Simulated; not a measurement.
# In(CO)H3 (CH₃InO): inputs that go wrong

Aim: try 2 inputs for In(CO)H3 (CH₃InO) as typed, read how each ends, and find what has to change.

The runs use an electronic-structure code, Gaussian basis; the settings change from run to run.

2 further runs of the same task are left out: 2 set aside as unsound or not needed. Runs told in other sessions of the task aren't counted.

### 1 The geometry

An earlier PBE-D4 in a triple-zeta def2 set relaxation fixed the geometry. In takes a core potential in def2 sets; no spin-orbit term is included.

6 atoms, charge 0, spin multiplicity 1.

Atoms are counted from 1 here; the program's logs count them from 0.

Bond lengths: In1–C2 2.524 Å, In1–H4 1.738 Å, In1–H5 1.737 Å, In1–H6 1.738 Å, C2–O3 1.134 Å. Angles: C2–In1–H4 92.9°, C2–In1–H5 94.0°, C2–In1–H6 93.0°, H4–In1–H5 119.7°, H4–In1–H6 119.6°, H5–In1–H6 119.7°, In1–C2–O3 179.0°.

Coordinates:

```xyz
6
charge 0, multiplicity 1
In   -0.0147   -0.0015   -0.9804
C     0.0166    0.0117    1.5432
O     0.0419    0.0014    2.6766
H     1.7199    0.0016   -1.0888
H    -0.8874    1.4958   -1.0983
H    -0.8763   -1.5090   -1.0521
```

### 2 Input 1

Input file in.yaml:

```yaml
crystal:
  periodic: [true, true, true]
  atoms:
    - {symbol: In, position_ang: [-0.014666, -0.001494, -0.980408]}
    - {symbol: C, position_ang: [0.016579, 0.011738, 1.543180]}
    - {symbol: O, position_ang: [0.041871, 0.001361, 2.676556]}
    - {symbol: H, position_ang: [1.719850, 0.001573, -1.088839]}
    - {symbol: H, position_ang: [-0.887362, 1.495793, -1.098347]}
    - {symbol: H, position_ang: [-0.876273, -1.508982, -1.052142]}
basis:
  gaussian: {orbitals: def2-SVP}
hamiltonian: {xc: {name: wB97X-V}}
scf: {omitted_lower_state_checks: [starts]}
output: {forces: true}
```

Launch:

```
> dft run in.yaml --threads 4 --pin off --events-out ev --progress --plain --max-ram 3916MiB
```

Log:

```text
Error: YAML parse error: error: line 2 column 3: crystal: missing field `lattice` (a structure is typed as `lattice` and `atoms`, a molecule's as `atoms` in Å alone, or read from a run's directory, `checkpoint`)
 --> <input>:2:3
  |
1 | crystal:
2 |   periodic: [true, true, true]
  |   ^ crystal: missing field `lattice` (a structure is typed as `lattice` and `atoms`, a molecule's as `atoms` in Å alone, or read from a run's directory, `checkpoint`)
3 |   atoms:
4 |     - {symbol: In, position_ang: [-0.014666, -0.001494, -0.980408]}
  |
```

Run time: 0.05 s. Hardware: 4 threads of AMD EPYC 7B13, shared host.

What is wrong: Refused before any calculation. The molecule is marked periodic without a cell. To mend it, set periodic to false, or give a lattice.

### 3 Input 2

Input file in.yaml:

```yaml
crystal:
  periodic: [false, false, false]
  atoms:
    - {symbol: In, position_ang: [-0.014666, -0.001494, -0.980408]}
    - {symbol: C, position_ang: [0.016579, 0.011738, 1.543180]}
    - {symbol: O, position_ang: [0.041871, 0.001361, 2.676556]}
    - {symbol: H, position_ang: [1.719850, 0.001573, -1.088839]}
    - {symbol: H, position_ang: [-0.887362, 1.495793, -1.098347]}
    - {symbol: H, position_ang: [-0.876273, -1.508982, -1.052142]}
basis:
  gaussian: {orbitals: def2-SVP}
magnetization: {spin_polarized: true, initial_magnetization: 1}
hamiltonian: {xc: {name: wB97M-V}}
scf: {omitted_lower_state_checks: [starts]}
output: {forces: true}
```

Launched as before.

Log:

```text
Error: a molecule whose nuclei and cores have a total charge of 38 cannot have a net charge of 0 together with 1 unpaired electrons
```

It took 0.05 s on 4 threads of AMD EPYC 7B13, shared host.

What is wrong: The program refused the input. The number of unpaired electrons doesn't fit the electron count. Cure: make charge and initial_magnetization agree: an even electron count takes an even number of unpaired electrons.

### 4 How the tries ended

| input | level | ended | cause | time |
| --- | --- | --- | --- | --- |
| 1 | wB97X-V/def2-SVP | refused | the molecule is marked periodic without a cell | 0.05 s |
| 2 | wB97M-V/def2-SVP | refused | the number of unpaired electrons doesn't fit the electron count | 0.05 s |

2 refused. A refusal costs next to no computing time.
